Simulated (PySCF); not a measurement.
# C4H14AlNO: runs on many settings, part 3 of 3

PySCF 2.14.0. Atoms count from 0.

### Step 5. J couplings: PBE0/pcseg-1

Job settings and geometry (Å):

```
{"job": {"kind": "j", "xc": "PBE0", "basis": "pcseg-1", "scf": {"aux": "def2-universal-jkfit", "conv": 1e-06}}, "charge": 0, "multiplicity": 1}
C      1.697206     1.436016     0.825480
N      1.434148     0.198248     0.122285
C      2.676503    -0.388216    -0.345923
Al     0.196175    -1.028080    -0.369184
O     -1.498944    -0.239552    -0.131306
C     -1.922215     1.088774     0.071581
C     -2.554539    -1.159578    -0.277247
H      0.782683     1.820301     1.276293
H      2.107305     2.201131     0.150698
H      2.427642     1.279180     1.629957
H      3.361631    -0.611282     0.481252
H      2.437212    -1.325470    -0.852952
H      3.200663     0.265943    -1.053519
H      0.086151    -1.331527    -1.906386
H      0.045601    -2.263628     0.586337
H     -1.022833     1.699339     0.094947
H     -2.464195     1.182986     1.017772
H     -2.565059     1.418825    -0.750028
H     -3.154712    -1.212469     0.635345
H     -2.086058    -2.124994    -0.464616
H     -3.193286    -0.889005    -1.122446
```

Level: PBE0/pcseg-1 indirect spin-spin coupling, non-relativistic, gas phase.

The log of the run:

```text
final grid: 154136 points
cycle   1  E = -532.6458516779  dE =  5.599e-01  |g| = 4.875e-01  |ddm| = 4.109e+00
cycle   2  E = -532.6062519907  dE =  3.960e-02  |g| = 6.656e-01  |ddm| = 1.311e+00
cycle   3  E = -532.7022016456  dE = -9.595e-02  |g| = 7.172e-02  |ddm| = 8.083e-01
cycle   4  E = -532.7031866523  dE = -9.850e-04  |g| = 2.433e-02  |ddm| = 7.262e-02
cycle   5  E = -532.7033099181  dE = -1.233e-04  |g| = 7.546e-03  |ddm| = 2.267e-02
cycle   6  E = -532.7033206583  dE = -1.074e-05  |g| = 2.168e-03  |ddm| = 6.653e-03
cycle   7  E = -532.7033215780  dE = -9.198e-07  |g| = 5.056e-04  |ddm| = 2.282e-03
converged SCF energy = -532.7033215780

Indirect spin-spin couplings (Hz)
  i      j    bonds     total        FC       PSO       DSO        SD
  0 C    1 N    1    -14.328   -14.009     0.221    -0.101    -0.439
  0 C    2 C    2     -1.067    -0.820    -0.240    -0.007         -
  0 C    3 Al   2      7.779     7.924    -0.089    -0.056         -
  0 C    4 O    3      0.140     0.148    -0.002    -0.006         -
  0 C    5 C    4      0.641     0.639    -0.021     0.022         -
  0 C    7 H    1    132.690   131.332     0.558     0.800         -
  0 C    8 H    1    139.521   138.312     0.441     0.768         -
  0 C    9 H    1    139.758   138.556     0.433     0.768         -
  0 C   10 H    3      2.464     2.467     0.004    -0.006         -
  0 C   11 H    3     11.711    11.928     0.303    -0.520         -
  0 C   12 H    3      1.979     1.990     0.001    -0.012         -
  0 C   13 H    3      0.031     0.203     0.123    -0.296         -
  0 C   14 H    3     -0.353    -0.222     0.095    -0.226         -
  1 N    2 C    1     -9.077    -8.571     0.108    -0.102    -0.511
  1 N    3 Al   1    -54.730   -56.631     1.986    -0.071    -0.014
  1 N    4 O    2      1.857     1.922    -0.079     0.011     0.003
  1 N    5 C    3     -0.148    -0.153     0.009    -0.012     0.008
  1 N    6 C    3     -0.888    -0.924     0.016     0.025    -0.005
  1 N    7 H    2     -1.562    -1.368    -0.174     0.004    -0.024
  1 N    8 H    2     -0.358    -0.170    -0.236     0.036     0.012
  1 N    9 H    2      0.143     0.360    -0.260     0.036     0.008
  1 N   10 H    2     -0.476    -0.195    -0.334     0.044     0.010
  1 N   11 H    2     -3.299    -3.058    -0.255    -0.001     0.015
  1 N   12 H    2     -0.735    -0.478    -0.309     0.044     0.007
  1 N   13 H    2     -4.609    -4.680     0.005     0.055     0.011
  1 N   14 H    2     -5.352    -5.425     0.029     0.048    -0.005
  1 N   20 H    4     -0.157    -0.209    -0.043     0.097    -0.002
  2 C    3 Al   2      0.945     0.332     0.588     0.024         -
  2 C    4 O    3     -1.845    -1.893     0.018     0.030         -
  2 C    7 H    3     11.202    11.422     0.288    -0.507         -
  2 C    8 H    3      1.776     1.789     0.008    -0.021         -
  2 C    9 H    3      3.249     3.221    -0.024     0.052         -
  2 C   10 H    1    140.604   139.382     0.417     0.805         -
  2 C   11 H    1    128.644   127.107     0.643     0.893         -
  2 C   12 H    1    140.638   139.424     0.411     0.803         -
  2 C   13 H    3      2.806     2.809    -0.012     0.009         -
  2 C   14 H    3     -0.189    -0.131     0.026    -0.084         -
  3 Al   5 C    2     -0.638    -0.460    -0.130    -0.048         -
  3 Al   6 C    2      4.224     4.251    -0.021    -0.007         -
  3 Al   7 H    3      1.610     1.836    -0.173    -0.053         -
  3 Al   8 H    3      1.772     1.904     0.154    -0.286         -
  3 Al   9 H    3      1.821     1.968     0.140    -0.288         -
  3 Al  10 H    3      1.481     1.499     0.217    -0.236         -
  3 Al  11 H    3      3.342     3.118    -0.220     0.444         -
  3 Al  12 H    3      0.980     1.007     0.232    -0.259         -
  3 Al  13 H    1    249.993   250.933    -1.428     0.488         -
  3 Al  14 H    1    243.836   244.769    -1.419     0.486         -
  3 Al  15 H    3      0.394     0.564    -0.261     0.091         -
  3 Al  16 H    3      0.294     0.507     0.089    -0.302         -
  3 Al  17 H    3      0.157     0.363     0.086    -0.292         -
  3 Al  18 H    3      0.985     1.118     0.146    -0.279         -
  3 Al  19 H    3      2.371     2.169    -0.133     0.334         -
  3 Al  20 H    3      0.896     1.036     0.123    -0.262         -
  4 O    5 C    1      3.762     5.263    -1.354    -0.148         -
  4 O    6 C    1      3.227     4.711    -1.338    -0.146         -
  4 O   10 H    4     -0.753    -0.822    -0.057     0.126         -
  4 O   11 H    4     -0.522    -0.640     0.003     0.115         -
  4 O   13 H    2     -9.122    -9.155     0.105    -0.072         -
  4 O   14 H    2     -9.603    -9.583     0.038    -0.058         -
  4 O   15 H    2     -6.377    -5.675    -0.670    -0.032         -
  4 O   16 H    2     -2.894    -2.387    -0.567     0.060         -
  4 O   17 H    2     -2.299    -1.742    -0.620     0.063         -
  4 O   18 H    2     -2.781    -2.269    -0.580     0.068         -
  4 O   19 H    2     -7.072    -6.266    -0.788    -0.018         -
  4 O   20 H    2     -2.449    -1.891    -0.628     0.069         -
  5 C    6 C    2     -1.137    -0.824    -0.274    -0.040         -
  5 C    7 H    5      0.540     0.454    -0.256     0.341         -
  5 C   13 H    3     -0.007     0.102     0.105    -0.215         -
  5 C   14 H    3      0.349     0.519     0.149    -0.319         -
  5 C   15 H    1    147.055   146.324    -0.122     0.853         -
  5 C   16 H    1    149.362   148.598    -0.046     0.810         -
  5 C   17 H    1    149.402   148.629    -0.037     0.809         -
  5 C   18 H    3      1.313     1.339     0.038    -0.064         -
  5 C   19 H    3      8.329     8.579     0.362    -0.613         -
  5 C   20 H    3      1.868     1.872     0.033    -0.037         -
  6 C   11 H    5     -0.159    -0.028     0.050    -0.181         -
  6 C   13 H    3      0.632     0.606    -0.007     0.033         -
  6 C   14 H    3      3.496     3.432    -0.046     0.110         -
  6 C   15 H    3      8.035     8.282     0.350    -0.598         -
  6 C   16 H    3      1.172     1.201     0.040    -0.069         -
  6 C   17 H    3      1.939     1.937     0.024    -0.022         -
  6 C   18 H    1    149.482   148.694    -0.027     0.815         -
  6 C   19 H    1    146.714   145.939    -0.076     0.851         -
  6 C   20 H    1    148.451   147.653    -0.020     0.818         -
  7 H    8 H    2    -10.582   -10.130     1.840    -2.292         -
  7 H    9 H    2    -12.190   -11.769     1.792    -2.213         -
  7 H   10 H    4     -0.720    -0.208     1.041    -1.553         -
  7 H   11 H    4      1.205     1.818     1.325    -1.938         -
  7 H   12 H    4     -0.951    -0.392     1.143    -1.703         -
  7 H   13 H    4     -0.558     0.085     0.420    -1.063         -
  7 H   14 H    4     -0.244     0.131     0.170    -0.545         -
  7 H   15 H    6      1.052    -0.173    -2.431     3.656         -
  7 H   16 H    6      0.328     0.001    -0.563     0.889         -
  7 H   19 H    6     -0.337    -0.011     0.375    -0.701         -
  7 H   20 H    6     -0.241    -0.002     0.425    -0.664         -
  8 H    9 H    2     -8.549    -8.137     1.817    -2.229         -
  8 H   10 H    4      1.035     1.237     0.569    -0.772         -
  8 H   11 H    4     -0.972    -0.447     1.120    -1.644         -
  8 H   12 H    4      1.473     1.044    -0.812     1.241         -
  8 H   13 H    4     -0.498    -0.146     0.329    -0.681         -
  8 H   14 H    4      0.442     1.090     0.712    -1.360         -
  8 H   15 H    6      0.377     0.029    -0.646     0.994         -
  8 H   16 H    6     -0.156     0.011     0.411    -0.579         -
  8 H   18 H    6     -0.307    -0.005     0.526    -0.828         -
  8 H   19 H    6     -0.414    -0.011     0.517    -0.920         -
  8 H   20 H    6     -0.261     0.007     0.447    -0.715         -
  9 H   10 H    4      1.278     0.728    -1.018     1.569         -
  9 H   11 H    4     -0.713    -0.193     1.114    -1.634         -
  9 H   12 H    4      1.103     1.217     0.386    -0.499         -
  9 H   13 H    4      0.381     1.042     0.696    -1.357         -
  9 H   14 H    4     -0.174     0.090     0.248    -0.511         -
  9 H   16 H    6     -0.159    -0.006     0.354    -0.507         -
  9 H   17 H    6     -0.294     0.030     0.688    -1.012         -
  9 H   18 H    6     -0.220     0.019     0.384    -0.623         -
  9 H   19 H    6     -0.377    -0.009     0.442    -0.809         -
  9 H   20 H    6     -0.345     0.005     0.598    -0.947         -
 10 H   11 H    2    -11.581   -11.294     1.790    -2.077         -
 10 H   12 H    2     -6.926    -6.533     1.861    -2.254         -
 10 H   13 H    4     -1.176    -0.628     0.687    -1.236         -
 10 H   14 H    4     -0.299    -0.204     0.078    -0.173         -
 10 H   15 H    6     -0.302    -0.067     0.421    -0.657         -
 10 H   16 H    6     -0.310    -0.023     0.481    -0.768         -
 10 H   17 H    6     -0.378    -0.018     0.620    -0.980         -
 10 H   18 H    6     -0.309     0.005     0.427    -0.741         -
 10 H   19 H    6     -0.365    -0.001     0.292    -0.657         -
 10 H   20 H    6     -0.401    -0.019     0.550    -0.933         -
 11 H   12 H    2    -11.728   -11.423     1.794    -2.099         -
 11 H   13 H    4     -0.532    -1.133    -0.922     1.523         -
 11 H   14 H    4     -0.255    -0.303    -0.522     0.570         -
 11 H   15 H    6     -0.355    -0.014     0.314    -0.655         -
 11 H   16 H    6     -0.458    -0.006     0.555    -1.007         -
 11 H   17 H    6     -0.400    -0.008     0.444    -0.837         -
 11 H   18 H    6     -0.443    -0.006     0.396    -0.833         -
 11 H   19 H    6     -0.329    -0.009    -0.178    -0.142         -
 11 H   20 H    6     -0.381    -0.000     0.301    -0.682         -
 12 H   14 H    4     -1.542    -0.868     0.742    -1.416         -
 12 H   16 H    6     -0.303     0.010     0.551    -0.864         -
 12 H   17 H    6     -0.225    -0.003     0.356    -0.577         -
 12 H   18 H    6     -0.380    -0.002     0.560    -0.938         -
 12 H   19 H    6     -0.404     0.001     0.369    -0.774         -
 12 H   20 H    6     -0.294     0.010     0.411    -0.715         -
 13 H   14 H    2     18.007    19.348     0.089    -1.430         -
 13 H   15 H    4     -0.319     0.028     0.114    -0.460         -
 13 H   16 H    4     -0.397     0.229     0.854    -1.480         -
 13 H   17 H    4     -0.243    -0.109     0.197    -0.332         -
 13 H   18 H    4     -0.711    -0.183     0.849    -1.377         -
 14 H   15 H    4     -0.596     0.078     0.395    -1.069         -
 14 H   16 H    4     -0.500    -0.188     0.385    -0.697         -
 14 H   17 H    4     -0.294     0.357     0.825    -1.477         -
 14 H   18 H    4     -0.153    -0.263     0.100     0.009         -
 14 H   19 H    4     -0.617    -1.585    -1.148     2.116         -
 14 H   20 H    4     -0.463    -0.045     0.782    -1.199         -
 15 H   16 H    2    -11.545   -11.038     1.805    -2.312         -
 15 H   17 H    2    -12.245   -11.758     1.782    -2.269         -
 15 H   18 H    4     -0.913    -0.324     1.246    -1.835         -
 15 H   19 H    4      0.978     1.636     1.419    -2.077         -
 15 H   20 H    4     -0.753    -0.198     1.177    -1.732         -
 16 H   17 H    2     -7.406    -6.891     1.884    -2.399         -
 16 H   18 H    4      0.578     0.160    -0.788     1.207         -
 16 H   19 H    4     -0.915    -0.329     1.266    -1.851         -
 16 H   20 H    4      0.400     0.635     0.611    -0.845         -
 17 H   18 H    4      0.425     0.635     0.557    -0.767         -
 17 H   19 H    4     -0.753    -0.182     1.235    -1.806         -
 17 H   20 H    4      0.582     0.061    -0.963     1.485         -
 18 H   19 H    2    -12.172   -11.702     1.854    -2.324         -
 18 H   20 H    2     -7.063    -6.542     1.920    -2.441         -
 19 H   20 H    2    -12.142   -11.670     1.853    -2.324         -
```

Wall time 25 s (1 thread of Intel Xeon 6975P-C, shared host); peak memory 1.1 GiB.

The basis is not made for couplings: without tight functions at the nuclei these values are rough.

This run: J(Al3,H13) 246.9 Hz, J(C5,H15) 148.4 Hz, J(C0,H7) 137.0 Hz (means over like pairs).

### Step 6. NMR shieldings: BHandHLYP/MINI

Settings changed since step 5:

```diff
@@ -1,2 +1,2 @@
-{"job": {"kind": "j", "xc": "PBE0", "basis": "pcseg-1", "scf": {"aux": "def2-universal-jkfit", "conv": 1e-06}}, "charge": 0, "multiplicity": 1}
+{"job": {"kind": "nmr", "xc": "BHandHLYP", "basis": "MINI", "pop": true, "scf": {"max_cycle": 1}}, "charge": 0, "multiplicity": 1}
 C      1.697206     1.436016     0.825480
```

With the program's defaults for keys left out, this is: GIAO BHandHLYP/MINI NMR shielding, non-relativistic, gas phase.

The log of the run:

```text
final grid: 154136 points
cycle   1  E = -529.2877014807  dE =  1.073e+00  |g| = 4.911e-01  |ddm| = 6.181e+00
SCF not converged, last energy = -529.2877014807
```

Run time: 0.95 s. Hardware: 1 thread of Intel Xeon 6975P-C, shared host; peak memory 0.98 GiB.

Diagnosis: The cap of 1 cycle ended the SCF at a gradient of 4.9e-01. The remedy is to raise the cap. Numbers printed on the way are no properties of the molecule.

### Step 7. Side by side: spin-spin couplings

Couplings (Hz), each a mean over the pairs like the one named, with basis size and wall time:

```
         run  Al3–H13  C5–H15  C0–H7  N1–Al3  H13–H14  C0–N1  H15–H16  functions  time
KT2/pcSseg-0    326.4   157.4  141.9   -81.4     20.0  -16.9    -12.3         95  19 s
PBE0/pcseg-1    246.9   148.4  137.0   -54.7     18.0  -11.7    -10.4        172  25 s
```

### Step 8. Outcome

The summary covers parts 1 to 3.

| quantity | value |
| --- | --- |
| lowest singlet (HSE06/def2-SVPD) | 4.79 eV (259 nm), f = 0.008 |
| lowest triplet | 4.73 eV |
| largest coupling of the table (KT2/pcSseg-0) | 1J(Al,H) Al3–H13, 326.4 Hz (mean over like pairs) |
| range of J(Al3,H13), mean over like pairs | 246.9 to 326.4 Hz |
| property runs in this session | 5, of which 2 failed and 0 gave unsound results |

In words: Single values in the summary come from the first sound run of each kind (HSE06/def2-SVPD; KT2/pcSseg-0), which need not be the best level. The lowest singlet, at 4.79 eV, is HOMO→LUMO 0.92 and is weak. The lowest triplet lies 0.05 eV below the lowest singlet (triplets in Tamm-Dancoff, singlets in full TDDFT). The lowest singlet moves an electron between orbitals on different atoms, a charge-transfer state, which HSE06 without long-range exact exchange places too low; its energy and rank are unsure. Of the pairs tabulated at KT2/pcSseg-0, Al3–H13 (mean over like pairs) couples most strongly (326.4 Hz; Fermi contact 327.7 Hz). Couplings across rotatable bonds belong to this one conformer; where others are populated, the observed values are averages. The coupling Al3–H13, as a mean over pairs of its kind, runs from 246.9 Hz (PBE0/pcseg-1) to 326.4 Hz (KT2/pcSseg-0). Couplings from bases without tight functions are rough.
